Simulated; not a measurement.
# ScGa3N2: from a guess to a relaxed structure, part 2 of 4

The task: take a trial cell of ScGa3N2 to zero force and stress, then test the end with a random kick.

DFT PBE, scalar-relativistic, plane waves, PAW. Earlier steps stand in the parts before.

## (5) Spin check on a coarse mesh

Contents of input.yaml:

```yaml
crystal:
  lattice:
    - [3.2285916632, 0.0, 0.0]
    - [-1.6142958316, 2.7960423988, 0.0]
    - [0.0, 0.0, 10.0393055236]
  atoms:
    - { symbol: Sc, position: [0.6666666667, 0.3333333333, 0.7289856563] }
    - { symbol: Ga, position: [0.6666666667, 0.3333333333, 0.2637318826] }
    - { symbol: Ga, position: [0.0, 0.0, 0.5000838736] }
    - { symbol: Ga, position: [0.0, 0.0, 0.9957396844] }
    - { symbol: "N", position: [0.6666666667, 0.3333333333, 0.9333963996], spin: 1.0 }
    - { symbol: "N", position: [0.0, 0.0, 0.1934552435], spin: 1.0 }
basis:
  ecutwfc: 420
kpoints:
  mp_grid: { grid: [6, 6, 2] }
hamiltonian:
  xc: pbe
scf:
  occupations: { method: gaussian, width: 0.1 }
  lower_state_search: "off"
output:
  forces: true
  stress: true
  eigenvalues: true
  populations: true
magnetization:
  spin_polarized: true
```

Started as:

```sh
> dft run input.yaml --threads 1 --pin off --max-ram 2560MiB --backend cpu --events-out ev --progress --plain --runs-dir out
```

Log, cut to the lines that bear on the results:

```text
[...]
SCF converged after 23 iterations
Magnetization: -0.0000 μB (30.0000 up, 30.0000 down)
Absolute magnetization: 0.0000 μB (∫|ρ↑−ρ↓|, with the PAW one-centre terms)
Spin contamination: 0.0000 ħ² per cell (⟨S²⟩ above its minimum at these occupations)
[...]
       -0.000000      -0.000000       0.022877
  P = ⅓ Tr σ = -0.0798 GPa (-0.798 kbar)
--- Band table (eV; the first three rows and the last of 28) ---
[...]
--- Löwdin populations: 6 sites ---
  site symbol       q [e]    m [muB]
     0     Sc     10.3922    -0.0000
     1     Ga     12.4062     0.0000
     2     Ga     13.2736     0.0000
     3     Ga     12.3498     0.0000
     4      N      5.7354     0.0000
     5      N      5.7047     0.0000
  spilling = 0.002302 (of n_electrons = 60.000000)
```

It took 11 s on 1 thread of Intel Xeon 6975P-C (Granite Rapids), shared host; peak memory 0.42 GiB.

Site by site:

```csv
atom,Löwdin electrons
Sc1,10.39
Ga2,12.41
Ga3,13.27
Ga4,12.35
N5,5.74
N6,5.70
```

The same cell is solved with trial moments on N. The largest site moment that stays is 0.00 μB and the cell's total 0.00 μB. The workflow keeps spin only above 0.25 μB on a site, so the next run goes without spin.

## (6) Relaxation on the finer mesh

The end of the coarse run is made exact in the group found at a tolerance of 0.06 Å and reduced to its primitive cell.

Contents of input.yaml:

```yaml
crystal:
  lattice:
    - [3.2285916632, 0.0, 0.0]
    - [-1.6142958316, 2.7960423988, 0.0]
    - [0.0, 0.0, 10.0393055236]
  atoms:
    - { symbol: Sc, position: [0.6666666667, 0.3333333333, 0.7289856563] }
    - { symbol: Ga, position: [0.6666666667, 0.3333333333, 0.2637318826] }
    - { symbol: Ga, position: [0.0, 0.0, 0.5000838736] }
    - { symbol: Ga, position: [0.0, 0.0, 0.9957396844] }
    - { symbol: "N", position: [0.6666666667, 0.3333333333, 0.9333963996] }
    - { symbol: "N", position: [0.0, 0.0, 0.1934552435] }
basis:
  ecutwfc: 420
kpoints:
  mp_grid: { grid: [12, 12, 4] }
hamiltonian:
  xc: pbe
scf:
  occupations: { method: gaussian, width: 0.1 }
output:
  forces: true
  stress: true
  eigenvalues: true
  write_density: true
  write_potential: true
  elf: true
  volumetric_format: npy
relax:
  adjacent_minimum: "off"
  f_tol: 0.01
  max_steps: 80
  cell: { stress_tol: 0.05 }
```

Started as:

```sh
> dft run input.yaml --threads 1 --pin off --max-ram 2560MiB --backend cpu --events-out ev --progress --plain --runs-dir out
```

Log:

```text
Warning: RAYON_NUM_THREADS=1 ignored (pool sized by the plan → 1); use --threads N
[... 10 set-up lines as earlier in the session ...]
Crystal: 6 atoms, lattice volume = 90.628 Å³
Basis set: ecut = 420 eV, 1809 PW (Γ), exchange–correlation on 48×48×144 points (8 copies of the dense FFT grid, shifted against one another)
Bands: 36, of which v1, the nominal top of the filled ones, is band 30 counted from 1 (29 counted from 0)
[... 1 set-up line as earlier in the session ...]
Space group: P3m1 (ITA 156), of the structure as read, at distance tolerance 4.5e-5 Å
k-points: 69 of 576 (time reversal used)
[... 10 set-up lines as earlier in the session ...]
SCF iter   1: F=—  HF=-14254.624266 eV  |F-HF|=—  |Δ(HF+E_count)|=         —  Δρ=5.59e-3  dr2=2.87e-1  ethr=1.77e-3  ⟨swp⟩=5.8  Hψ=10555  notcnv=0
preconditioner: auto → Kerker (q_TF=auto, 2.547 Å⁻¹)  [metal: Δε(μ)=0.027 eV  Ē_g=15.116 eV  σ=0.100 eV  W_gap=0.15  n_scr=26 (ndim 8)  ℏωp=29.7 eV  f_vac=0.001  D(μ)=0.66/eV (n_scr^D=2)]
SCF iter   2: F=—  HF=-14254.608544 eV  |F-HF|=—  |Δ(HF+E_count)|=   1.57e-2  Δρ=3.38e-3  dr2=1.17e-1  ethr=4.79e-4  ⟨swp⟩=1.0  Hψ=3036  notcnv=0  defer=1
SCF iter   3: F=—  HF=-14254.597176 eV  |F-HF|=—  |Δ(HF+E_count)|=   1.14e-2  Δρ=1.73e-3  dr2=2.47e-2  ethr=1.95e-4  ⟨swp⟩=2.0  Hψ=2687  notcnv=0  defer=1
SCF iter   4: F=—  HF=-14254.594613 eV  |F-HF|=—  |Δ(HF+E_count)|=   2.56e-3  Δρ=9.50e-4  dr2=4.51e-3  ethr=4.11e-5  ⟨swp⟩=2.0  Hψ=3774  notcnv=0  defer=1
SCF iter   5: F=—  HF=-14254.593728 eV  |F-HF|=—  |Δ(HF+E_count)|=   8.85e-4  Δρ=5.57e-4  dr2=1.64e-3  ethr=7.51e-6  ⟨swp⟩=2.0  Hψ=3546  notcnv=0  defer=1
SCF iter   6: F=—  HF=-14254.593417 eV  |F-HF|=—  |Δ(HF+E_count)|=   3.11e-4  Δρ=2.89e-4  dr2=1.93e-4  ethr=2.74e-6  ⟨swp⟩=2.1  Hψ=3751  notcnv=0  defer=2
SCF iter   7: F=—  HF=-14254.593382 eV  |F-HF|=—  |Δ(HF+E_count)|=   3.53e-5  Δρ=1.43e-4  dr2=4.39e-5  ethr=3.21e-7  ⟨swp⟩=2.0  Hψ=3047  notcnv=0  defer=6
SCF iter   8: F=—  HF=-14254.593434 eV  |F-HF|=—  |Δ(HF+E_count)|=   5.24e-5  Δρ=4.68e-5  dr2=4.33e-6  ethr=7.31e-8  ⟨swp⟩=2.5  Hψ=3708  notcnv=0  defer=56
SCF iter   9: F=—  HF=-14254.593435 eV  |F-HF|=—  |Δ(HF+E_count)|=   8.17e-7  Δρ=3.06e-5  dr2=9.02e-7  ethr=7.22e-9  ⟨swp⟩=2.0  Hψ=4157  notcnv=0  defer=57
SCF iter  10: F=—  HF=-14254.593434 eV  |F-HF|=—  |Δ(HF+E_count)|=   6.14e-7  Δρ=1.19e-5  dr2=2.88e-7  ethr=1.50e-9  ⟨swp⟩=2.0  Hψ=4059  notcnv=0  defer=58
SCF iter  11: F=-14254.593434 eV  HF=-14254.593434 eV  |F-HF|=3.50e-8  |Δ(HF+E_count)|=   2.36e-9  Δρ=4.61e-6  dr2=6.69e-8  ethr=1.67e-10  ⟨swp⟩=12.7  Hψ=16836  notcnv=0
SCF 1 converged in 11 iterations: F = -14254.593434 eV  dr2 = 6.69e-8
relax step   1: F+E_penalty+E_count = -14254.59343431 eV  Δ(F+E_penalty+E_count) = +0.000e0 eV  max|allowed force component| = 1.113e-1 eV/Å  Δτ_max = 0.0000 Å  P = -0.162 GPa  Ω = 90.628 Å³  (11 SCF iters, dr2 threshold 1.00e-7 eV, accepted)
Crystal: 6 atoms, lattice volume = 90.136 Å³
Initial density: handed on by an earlier stage of this run
Initial wavefunctions: those handed on with the density
iter 1 solved again at ethr=4.86e-5 eV; its pass at ethr=3.10e-3 eV (dr2=2.92e-2 eV) is discarded
SCF iter   1: F=—  HF=-14254.600608 eV  |F-HF|=—  |Δ(HF+E_count)|=         —  Δρ=2.73e-3  dr2=2.96e-2  ethr=4.86e-5  ⟨swp⟩=1.0  Hψ=9506  notcnv=0
preconditioner: auto → Kerker (q_TF=auto, 2.549 Å⁻¹)  [metal: Δε(μ)=0.009 eV  Ē_g=15.096 eV  σ=0.100 eV  W_gap=0.05  n_scr=26 (ndim 8)  ℏωp=29.8 eV  f_vac=0.001  D(μ)=1.31/eV (n_scr^D=4)]
SCF iter   2: F=—  HF=-14254.598522 eV  |F-HF|=—  |Δ(HF+E_count)|=   2.09e-3  Δρ=1.47e-3  dr2=1.23e-2  ethr=4.86e-5  ⟨swp⟩=1.0  Hψ=2484  notcnv=0
SCF iter   3: F=—  HF=-14254.597054 eV  |F-HF|=—  |Δ(HF+E_count)|=   1.47e-3  Δρ=7.33e-4  dr2=3.88e-3  ethr=2.05e-5  ⟨swp⟩=1.8  Hψ=2579  notcnv=0
SCF iter   4: F=—  HF=-14254.596612 eV  |F-HF|=—  |Δ(HF+E_count)|=   4.42e-4  Δρ=3.65e-4  dr2=5.52e-4  ethr=6.47e-6  ⟨swp⟩=2.0  Hψ=2663  notcnv=0
SCF iter   5: F=—  HF=-14254.596622 eV  |F-HF|=—  |Δ(HF+E_count)|=   9.85e-6  Δρ=2.38e-4  dr2=1.19e-4  ethr=9.19e-7  ⟨swp⟩=2.0  Hψ=4169  notcnv=0
SCF iter   6: F=—  HF=-14254.596573 eV  |F-HF|=—  |Δ(HF+E_count)|=   4.88e-5  Δρ=9.76e-5  dr2=3.72e-5  ethr=1.99e-7  ⟨swp⟩=2.0  Hψ=3687  notcnv=0
SCF iter   7: F=—  HF=-14254.596568 eV  |F-HF|=—  |Δ(HF+E_count)|=   5.95e-6  Δρ=3.69e-5  dr2=2.58e-6  ethr=6.20e-8  ⟨swp⟩=2.0  Hψ=2926  notcnv=0
SCF iter   8: F=-14254.596567 eV  HF=-14254.596568 eV  |F-HF|=3.22e-7  |Δ(HF+E_count)|=   2.11e-8  Δρ=2.19e-5  dr2=5.67e-7  ethr=1.00e-9  ⟨swp⟩=10.8  Hψ=20896  notcnv=0
SCF 2 converged in 8 iterations: F = -14254.596567 eV  dr2 = 5.67e-7
  Residual-converged pass: ⟨swp⟩=1.1  Hψ=2766  notcnv=0  max |occ|·‖R‖ = 7.1e-9 eV (tolerance 1.0e-8 eV)  dr2=5.67e-7  dr2_onsite=7.16e-8  max |Δocc| = 2.4e-13
relax step   2: F+E_penalty+E_count = -14254.59656722 eV  Δ(F+E_penalty+E_count) = -3.133e-3 eV  max|allowed force component| = 3.493e-2 eV/Å  Δτ_max = 0.0219 Å  P = +0.177 GPa  Ω = 90.136 Å³  energy of the carried Pulay correction = +8.126e-4 eV  (8 SCF iters, dr2 threshold 6.00e-7 eV, accepted)
Crystal: 6 atoms, lattice volume = 90.229 Å³
iter 1 solved again at ethr=2.35e-6 eV; its pass at ethr=3.10e-3 eV (dr2=1.41e-3 eV) is discarded
SCF iter   1: F=—  HF=-14254.596741 eV  |F-HF|=—  |Δ(HF+E_count)|=         —  Δρ=5.38e-4  dr2=1.41e-3  ethr=2.35e-6  ⟨swp⟩=1.1  Hψ=9190  notcnv=0
preconditioner: auto → Kerker (q_TF=auto, 2.549 Å⁻¹)  [metal: Δε(μ)=0.034 eV  Ē_g=15.137 eV  σ=0.100 eV  W_gap=0.19  n_scr=26 (ndim 8)  ℏωp=29.8 eV  f_vac=0.001  D(μ)=1.28/eV (n_scr^D=4)]
SCF iter   2: F=—  HF=-14254.596648 eV  |F-HF|=—  |Δ(HF+E_count)|=   9.25e-5  Δρ=2.61e-4  dr2=3.56e-4  ethr=2.34e-6  ⟨swp⟩=1.0  Hψ=2484  notcnv=0
SCF iter   3: F=—  HF=-14254.596614 eV  |F-HF|=—  |Δ(HF+E_count)|=   3.41e-5  Δρ=1.03e-4  dr2=8.32e-5  ethr=5.94e-7  ⟨swp⟩=1.0  Hψ=2485  notcnv=0
SCF iter   4: F=—  HF=-14254.596653 eV  |F-HF|=—  |Δ(HF+E_count)|=   3.83e-5  Δρ=5.88e-5  dr2=1.74e-5  ethr=1.39e-7  ⟨swp⟩=2.7  Hψ=3838  notcnv=0
SCF iter   5: F=—  HF=-14254.596650 eV  |F-HF|=—  |Δ(HF+E_count)|=   2.23e-6  Δρ=2.83e-5  dr2=5.84e-6  ethr=2.89e-8  ⟨swp⟩=2.0  Hψ=3686  notcnv=0
SCF iter   6: F=—  HF=-14254.596649 eV  |F-HF|=—  |Δ(HF+E_count)|=   9.58e-7  Δρ=1.61e-5  dr2=1.84e-6  ethr=9.74e-9  ⟨swp⟩=2.0  Hψ=3660  notcnv=0
SCF iter   7: F=—  HF=-14254.596649 eV  |F-HF|=—  |Δ(HF+E_count)|=   2.47e-7  Δρ=9.66e-6  dr2=2.74e-7  ethr=3.06e-9  ⟨swp⟩=2.0  Hψ=2683  notcnv=0
SCF iter   8: F=-14254.596649 eV  HF=-14254.596649 eV  |F-HF|=1.74e-8  |Δ(HF+E_count)|=   4.02e-8  Δρ=3.11e-6  dr2=2.36e-8  ethr=2.27e-10  ⟨swp⟩=8.1  Hψ=15184  notcnv=0
SCF 3 converged in 8 iterations: F = -14254.596649 eV  dr2 = 2.36e-8
relax step   3: F+E_penalty+E_count = -14254.59664902 eV  Δ(F+E_penalty+E_count) = -8.180e-5 eV  max|allowed force component| = 1.419e-2 eV/Å  Δτ_max = 0.0076 Å  P = +0.044 GPa  Ω = 90.229 Å³  energy of the carried Pulay correction = +6.589e-4 eV  (8 SCF iters, dr2 threshold 1.36e-7 eV, accepted)
Crystal: 6 atoms, lattice volume = 90.267 Å³
iter 1 solved again at ethr=3.28e-8 eV; its pass at ethr=3.10e-3 eV (dr2=1.97e-5 eV) is discarded
SCF iter   1: F=—  HF=-14254.596555 eV  |F-HF|=—  |Δ(HF+E_count)|=         —  Δρ=9.16e-5  dr2=1.94e-5  ethr=3.28e-8  ⟨swp⟩=2.2  Hψ=10700  notcnv=0
preconditioner: auto → Kerker (q_TF=auto, 2.549 Å⁻¹)  [metal: Δε(μ)=0.029 eV  Ē_g=15.127 eV  σ=0.100 eV  W_gap=0.16  n_scr=26 (ndim 8)  ℏωp=29.8 eV  f_vac=0.001  D(μ)=1.27/eV (n_scr^D=4)]
SCF iter   2: F=—  HF=-14254.596605 eV  |F-HF|=—  |Δ(HF+E_count)|=   5.00e-5  Δρ=5.18e-5  dr2=1.16e-5  ethr=3.23e-8  ⟨swp⟩=1.0  Hψ=2484  notcnv=0
SCF iter   3: F=—  HF=-14254.596603 eV  |F-HF|=—  |Δ(HF+E_count)|=   2.04e-6  Δρ=1.86e-5  dr2=2.49e-6  ethr=1.93e-8  ⟨swp⟩=1.0  Hψ=2485  notcnv=0
SCF iter   4: F=—  HF=-14254.596603 eV  |F-HF|=—  |Δ(HF+E_count)|=   3.33e-7  Δρ=1.32e-5  dr2=5.92e-7  ethr=4.15e-9  ⟨swp⟩=2.0  Hψ=3853  notcnv=0
SCF iter   5: F=—  HF=-14254.596603 eV  |F-HF|=—  |Δ(HF+E_count)|=   9.67e-8  Δρ=6.93e-6  dr2=7.36e-8  ethr=9.86e-10  ⟨swp⟩=2.0  Hψ=3770  notcnv=0
SCF iter   6: F=-14254.596603 eV  HF=-14254.596603 eV  |F-HF|=5.00e-9  |Δ(HF+E_count)|=   7.02e-9  Δρ=3.06e-6  dr2=8.92e-9  ethr=2.10e-11  ⟨swp⟩=5.3  Hψ=15147  notcnv=0
SCF 4 converged in 6 iterations: F = -14254.596603 eV  dr2 = 8.92e-9
relax step   4: F+E_penalty+E_count = -14254.59660250 eV  Δ(F+E_penalty+E_count) = +4.652e-5 eV  max|allowed force component| = 3.545e-3 eV/Å  Δτ_max = 0.0013 Å  P = -0.003 GPa  Ω = 90.267 Å³  energy of the carried Pulay correction = +5.955e-4 eV  (6 SCF iters, dr2 threshold 1.26e-8 eV, accepted)
Initial wavefunctions: pseudopotential atomic-orbital guess (no wavefunctions were taken with the density)
iter 1 solved again at ethr=1.73e-8 eV; its pass at ethr=3.10e-3 eV (dr2=1.04e-5 eV) is discarded
SCF iter   1: F=—  HF=-14254.595981 eV  |F-HF|=—  |Δ(HF+E_count)|=         —  Δρ=2.91e-5  dr2=1.24e-7  ethr=1.73e-8  ⟨swp⟩=2.8  Hψ=15984  notcnv=0
preconditioner: auto → Kerker (q_TF=auto, 2.549 Å⁻¹)  [metal: Δε(μ)=0.029 eV  Ē_g=15.126 eV  σ=0.100 eV  W_gap=0.16  n_scr=26 (ndim 8)  ℏωp=29.8 eV  f_vac=0.001  D(μ)=1.27/eV (n_scr^D=4)]
SCF iter   2: F=—  HF=-14254.596030 eV  |F-HF|=—  |Δ(HF+E_count)|=   4.95e-5  Δρ=1.58e-5  dr2=4.51e-8  ethr=2.07e-10  ⟨swp⟩=2.0  Hψ=4561  notcnv=0
SCF iter   3: F=—  HF=-14254.596030 eV  |F-HF|=—  |Δ(HF+E_count)|=   8.20e-8  Δρ=6.88e-6  dr2=8.63e-9  ethr=7.52e-11  ⟨swp⟩=2.9  Hψ=4425  notcnv=0
SCF iter   4: F=—  HF=-14254.596030 eV  |F-HF|=—  |Δ(HF+E_count)|=   1.94e-8  Δρ=8.23e-7  dr2=1.18e-9  ethr=1.44e-11  ⟨swp⟩=2.0  Hψ=4254  notcnv=0
SCF iter   5: F=—  HF=-14254.596030 eV  |F-HF|=—  |Δ(HF+E_count)|=  1.60e-10  Δρ=3.73e-7  dr2=5.38e-10  ethr=1.96e-12  ⟨swp⟩=2.0  Hψ=3715  notcnv=0
SCF iter   6: F=—  HF=-14254.596030 eV  |F-HF|=—  |Δ(HF+E_count)|=  4.00e-11  Δρ=2.60e-7  dr2=2.80e-10  ethr=1.00e-12  ⟨swp⟩=2.5  Hψ=4280  notcnv=0
SCF iter   7: F=—  HF=-14254.596030 eV  |F-HF|=—  |Δ(HF+E_count)|=  1.09e-11  Δρ=1.67e-7  dr2=7.74e-11  ethr=1.00e-12  ⟨swp⟩=1.0  Hψ=2484  notcnv=0
SCF iter   8: F=-14254.596030 eV  HF=-14254.596030 eV  |F-HF|=1.64e-11  |Δ(HF+E_count)|=  7.28e-12  Δρ=7.43e-8  dr2=1.77e-11  ethr=1.00e-12  ⟨swp⟩=5.0  Hψ=10620  notcnv=0
SCF 5 converged in 8 iterations: F = -14254.596030 eV  dr2 = 1.77e-11
relax step   5: F+E_penalty+E_count = -14254.59603029 eV  Δ(F+E_penalty+E_count) = +5.722e-4 eV  max|allowed force component| = 3.538e-3 eV/Å  Δτ_max = 0.0000 Å  P = -0.011 GPa  Ω = 90.267 Å³  stress off target by 3.48e-2 GPa  SCF on the basis re-selected at this cell (its energy is not comparable with the rows above)  (8 SCF iters)
basis re-selected at this cell: Δ(F+E_penalty+E_count) = +5.722e-4 eV, ΔP = -0.008 GPa vs the last step (what re-selecting the basis moved, of the pressure what is left beyond the Pulay correction that the steps carried, after the strain that the cell walked since its last selection, with what the two solves' SCF thresholds leave and, on support functions, any second-order correction that the steps lacked; it is no measure of the basis error at this ecutwfc). This SCF's stress stands 3.48e-2 GPa from its target on what of the cell is left free (relax.cell.stress_tol is 5.00e-2 GPa) and its largest allowed force component is 3.54e-3 eV/Å (relax.f_tol is 1.00e-2 eV/Å): within both
SCF converged after 8 iterations
Free energy (F): -14254.596030 eV
Harris-Foulkes:  -14254.596030 eV  (|F-HF|=1.64e-11)
Internal energy: -14254.589685 eV  (E = F + TS)
E sigma→0 (E₀):  -14254.592858 eV
Entropy (-TS):   -0.006345 eV (-1.057 meV/atom)
Fermi energy:    10.417300 eV
--- Per-component energies (eV) ---
  E_band       = -232.055835
  E_kinetic    = 868.150541
  E_local      = -6955.187571  (includes V_loc(G=0)·N_el)
  E_nonlocal   = 1452.940822
  E_hartree    = 3125.921769
  E_xc         = -430.685194
  E_vxc        = -454.674173  (∫ρ·V_xc dr)
  E_paw        = -7180.693877  (= ΣΔE_a)
  E_vpaw       = -1395.128840  (= ΣTr[D̂ρ^β])
  E_aug_tail   = -0.000050  (compensation charges beyond the density's cutoff)
  E_ewald      = -5135.036125
  E_smearing   = -0.006345  (= −TS)
  E_closure    = -0.000000  (closes the sum)
  Σ components = -14254.596030   (vs F -14254.596030, Δ=0.00e0)
--- Forces (eV/Å), atoms counted from 1 ---
  atom   1  Sc    -0.00000000     0.00000000     0.00123100
  atom   2  Ga     0.00000000     0.00000000     0.00216650
  atom   3  Ga    -0.00000000    -0.00000000    -0.00016267
  atom   4  Ga    -0.00000000     0.00000000     0.00353795
  atom   5  N      0.00000000     0.00000000    -0.00325325
  atom   6  N     -0.00000000    -0.00000000    -0.00351880
  max |Σ_I F_I| component: 7.25e-7 eV/Å
--- Stress (GPa, compression-positive) ---
        0.001115      -0.000000      -0.000000
       -0.000000       0.001115       0.000000
       -0.000000       0.000000      -0.034765
  P = ⅓ Tr σ = -0.0108 GPa (-0.108 kbar)
--- Band table (eV; the first three rows and the last of 69) ---
  k-point 0: bands = ["-39.0750", "-17.7817", "-17.5781", "-17.5781", "-6.4879", "-6.0593", "-4.8114", "-4.8114", "-4.7544", "-4.7544", "-4.7346", "-4.6927", "-4.6927", "-4.6833", "-4.6578", "-4.6578", "-4.5701", "-4.5701", "-4.5049", "-4.5049", "-3.8535", "1.0908", "3.8355", "5.5450", "7.9183", "7.9183", "7.9488", "8.4336", "8.4336", "9.3682", "11.8740", "11.8740", "12.0986", "12.7916", "13.5331", "13.5331"]
  k-point 1: bands = ["-39.0750", "-17.7817", "-17.5781", "-17.5781", "-6.4865", "-6.0604", "-4.8114", "-4.8114", "-4.7543", "-4.7543", "-4.7350", "-4.6927", "-4.6927", "-4.6827", "-4.6577", "-4.6577", "-4.5701", "-4.5701", "-4.5049", "-4.5049", "-3.8579", "1.1581", "3.5546", "5.9672", "7.7006", "7.9177", "7.9177", "8.4348", "8.4348", "9.4444", "11.8737", "11.8737", "11.8809", "12.9929", "13.5317", "13.5317"]
  k-point 2: bands = ["-39.0750", "-17.7817", "-17.5781", "-17.5781", "-6.4850", "-6.0615", "-4.8114", "-4.8114", "-4.7543", "-4.7543", "-4.7353", "-4.6928", "-4.6928", "-4.6820", "-4.6576", "-4.6576", "-4.5702", "-4.5702", "-4.5049", "-4.5049", "-3.8622", "1.2332", "3.3203", "6.4645", "7.3304", "7.9169", "7.9169", "8.4359", "8.4359", "9.5148", "11.7159", "11.8733", "11.8733", "13.1433", "13.5303", "13.5303"]
  k-point 68: bands = ["-39.0231", "-17.8197", "-17.8153", "-17.7145", "-6.0230", "-5.7990", "-4.8149", "-4.7299", "-4.7263", "-4.6591", "-4.6530", "-4.6403", "-4.6169", "-4.6127", "-4.6026", "-4.5884", "-4.5643", "-4.5561", "-4.5357", "-2.8139", "-2.6942", "2.9177", "3.2213", "4.1502", "5.3066", "5.6659", "6.8579", "7.0466", "8.3658", "8.7577", "10.6207", "11.1502", "11.5601", "12.4890", "12.5026", "14.6877"]
--- Relaxed structure (4 steps of the walk, 4 accepted, 1 SCFs on fresh bases) ---
  F+E_penalty+E_count = -14254.59603029 eV   max|allowed force component| = 3.538e-3 eV/Å   (the final SCF, on the basis selected at the relaxed cell)
  cell:  # Å, volume = 90.2674 Å³
    - [3.2327418240716788, 1.5358680471466177e-19, -3.1390820914577454e-18]
    - [-1.6163709120358394, 2.799636543522518, 1.5695410457288748e-18]
    - [-9.760975517246315e-18, 7.317671281755167e-33, 9.973741821083893]
  atoms:
    - { symbol: Sc, position: [0.6666666666666665, 0.3333333333333333, 0.7268773229300879] }
    - { symbol: Ga, position: [0.6666666666666665, 0.3333333333333333, 0.26505845265102135] }
    - { symbol: Ga, position: [-3.655072671292015e-17, 1.1250493115537167e-33, 0.5008776324109817] }
    - { symbol: Ga, position: [-3.7221832975408054e-17, 1.1250493115537167e-33, 0.9953670586514519] }
    - { symbol: N, position: [0.6666666666666665, 0.3333333333333333, 0.9328419657378151] }
    - { symbol: N, position: [-3.6480930905886315e-17, -6.658455109195468e-34, 0.19437030761864246] }
```

It took 58 s on 1 thread of Intel Xeon 6975P-C (Granite Rapids), shared host; peak memory 0.53 GiB.

Step by step:

```
step  E - E(step 1) (eV/cell)  largest force component (eV/Å)  pressure (GPa)  volume (Å³)
   1                   0.0000                          0.1113           -0.16        90.63
   2                  -0.0031                          0.0349            0.18        90.14
   3                  -0.0032                          0.0142            0.04        90.23
   4                  -0.0032                          0.0035            0.00        90.27
   5                  -0.0026                          0.0035           -0.01        90.27
```

Step 1 is the start. Step 5 repeats the geometry before it on a plane-wave basis chosen anew for that cell, so its energy need not be comparable with the rows above.

|  | before | after | change |
| --- | --- | --- | --- |
| a (Å) | 3.229 | 3.233 | +0.1 % |
| b (Å) | 3.229 | 3.233 | +0.1 % |
| c (Å) | 10.039 | 9.974 | -0.7 % |
| volume (Å³/atom) | 15.10 | 15.04 | -0.4 % |
| shortest distance (Å) | 1.966 | 1.968 | +0.1 % |
| space group (0.01 Å) | P3m1 | P3m1 | same |

The run keeps the 6 symmetry operations of the start, so it could not have lowered the symmetry.

Density in a lattice plane of the grid's cell (edges 3.23 and 9.97 Å, at 0.333 of the third edge), which holds Sc and Ga and N.

Ten even steps from '0' (0.07 e/Å³) to '9' (27.97 e/Å³):
```
00000110
00000100
00000000
00000000
00001220
00001220
00000000
00000000
00000000
00000000
00000000
00000000
00000000
00000320
00001960
00000000
00000000
00000000
00000000
00000000
```
Columns run along the first of these edges and rows up along the second, over one cell in 8 and 20 even steps from the bottom left corner. Atoms in the plane (fractional): Sc at (0.67, 0.73), Ga at (0.67, 0.27), N at (0.67, 0.93).

ELF in the same plane.

Ten even steps from '0' (0.02) to '9' (0.80):
```
51279369
51279889
21136875
01102651
12138468
13238567
15403871
46630001
44443123
33333233
33344554
43346665
31233233
22221002
35521001
67742122
46631112
12210000
12113442
32249998
```
Columns run along the first of these edges and rows up along the second, over one cell in 8 and 20 even steps from the bottom left corner. Atoms in the plane (fractional): Sc at (0.67, 0.73), Ga at (0.67, 0.27), N at (0.67, 0.93).

Both are smooth fields of the valence electrons: close to the nuclei they are not physical.

Maxima of ELF outside the ion cores: 0.85 on the N–Ga line, 0.7 Å from N; 0.85 in the shell around N, 0.6 Å from N; 0.65 beside Ga, off the lines to its neighbours, 1.4 Å from Ga.

[end of part 2 of 4]
